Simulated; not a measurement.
**Se2: search for lower mean-field states from a Python script**

Aim: a search for lower mean-field states, for Se2, run from a script.

All numbers are computed with the Python package of the program. Level of theory: PBE0/def2-SVP.

**1. The structure**

Bond lengths: Se1–Se2 2.230 Å.

No structure file is read: the coordinates are typed or built in the script.

**2. The code**

run_states.py

```python
'''Restricted and unrestricted solutions of Se2, stretched and not.'''

import dft as az
from ase import Atoms
import numpy as np

SETTINGS = {
    'basis': 'def2-SVP',
    'functional': 'pbe0',
}

atoms = Atoms(['Se', 'Se'], positions=[
    (0.0, 0.0, 0.0),
    (0.0, 0.0, 2.23),
])
geometry = az.Crystal.molecule_from_ase(atoms)
symbols = [site.symbol for site in geometry.cartesian_sites]

start = np.array([site.position_ang for site in geometry.cartesian_sites])
for factor in [1.0, 1.3]:
    xyz = (start - start.mean(axis=0)) * factor
    scaled = az.Crystal.molecule()
    for symbol, place in zip(symbols, xyz):
        scaled = scaled.atom(symbol, place.tolist())
    setup = (
        scaled.calculation()
        .basis(gaussian=SETTINGS['basis'])
        .functional(SETTINGS['functional'])
        .spin('collinear', total=2)
    )
    for search in ('off', 'standard'):
        try:
            report = setup.scf(lower_state_search=search).run(threads=1).report
        except az.DftError as error:
            print(f'x{factor} search {search}: {type(error).__name__}')
            continue
        state = report['mean_field']['state']
        print(f'all distances x{factor}, search {search:8s} E = {report["free_energy_ev"]:.5f} eV  <S^2> = {abs(state["spin_squared"]):.3f}  other states met: {len(report["mean_field"]["others"])}')
```

**3. What the engine is handed**

The engine receives this input (first run):

```yaml
crystal:
  periodic: [false, false, false]
  atoms:
    - { symbol: Se, position_ang: [0.0, 0.0, -1.115] }
    - { symbol: Se, position_ang: [0.0, 0.0, 1.115] }
basis:
  gaussian:
    orbitals: def2-SVP
hamiltonian:
  xc: pbe0
magnetization:
  spin_polarized: true
  initial_magnetization: 2.0
scf:
  lower_state_search: "off"
```

**4. The run**

Command:

```bash
$ python run_states.py
```

What it wrote:

```text
all distances x1.0, search off      E = -130667.89374 eV  <S^2> = 2.005  other states met: 0
all distances x1.0, search standard E = -130667.89374 eV  <S^2> = 2.005  other states met: 0
all distances x1.3, search off      E = -130665.43877 eV  <S^2> = 2.004  other states met: 0
all distances x1.3, search standard E = -130665.49563 eV  <S^2> = 2.004  other states met: 6
```

It took 9.8 s on 1 thread of AMD EPYC 7B13 (Zen 3), shared host; peak memory 0.27 GiB.

**5. Inputs of later runs**

The engine's inputs for the other runs:

Run 2, against run 1:

```diff
@@ -15 +15 @@
-  lower_state_search: "off"
+  lower_state_search: standard
```

Run 3, against run 1:

```diff
@@ -4,2 +4,2 @@
-    - { symbol: Se, position_ang: [0.0, 0.0, -1.115] }
-    - { symbol: Se, position_ang: [0.0, 0.0, 1.115] }
+    - { symbol: Se, position_ang: [0.0, 0.0, -1.4495] }
+    - { symbol: Se, position_ang: [0.0, 0.0, 1.4495] }
```

Run 4, against run 1:

```diff
@@ -4,2 +4,2 @@
-    - { symbol: Se, position_ang: [0.0, 0.0, -1.115] }
-    - { symbol: Se, position_ang: [0.0, 0.0, 1.115] }
+    - { symbol: Se, position_ang: [0.0, 0.0, -1.4495] }
+    - { symbol: Se, position_ang: [0.0, 0.0, 1.4495] }
@@ -15 +15 @@
-  lower_state_search: "off"
+  lower_state_search: standard
```

**6. Run by run**

One row for each of the 4 runs:

| run | search | energy from run 1 (eV) | <S²> | SCF cycles | CPU time (s) |
| --- | --- | --- | --- | --- | --- |
| 1 | off | 0.0000 | 2.01 | 15 | 1 |
| 2 | standard | 0.0000 | 2.01 | 14 | 1.7 |
| 3 | off | 2.4550 | 2.00 | 17 | 1.1 |
| 4 | standard | 2.3981 | 2.00 | 46 | 5.4 |

**7. What came out**

| quantity | value |
| --- | --- |
| lower state found by the search | 0.057 eV lower at distances × 1.3 |
| runs compared | 4 |

What this shows: In CPU time, run 4 cost about 5.4 times as much as run 1. Reading the output:
- The count of other states can hold repeated and symmetry-equivalent ends of the search; scaling all distances is a test, and for more than two atoms no physical path.
- The run takes the species as open-shell (spin multiplicity 3), which needn't be its ground state.
- The spin state was assumed, and another may lie lower.
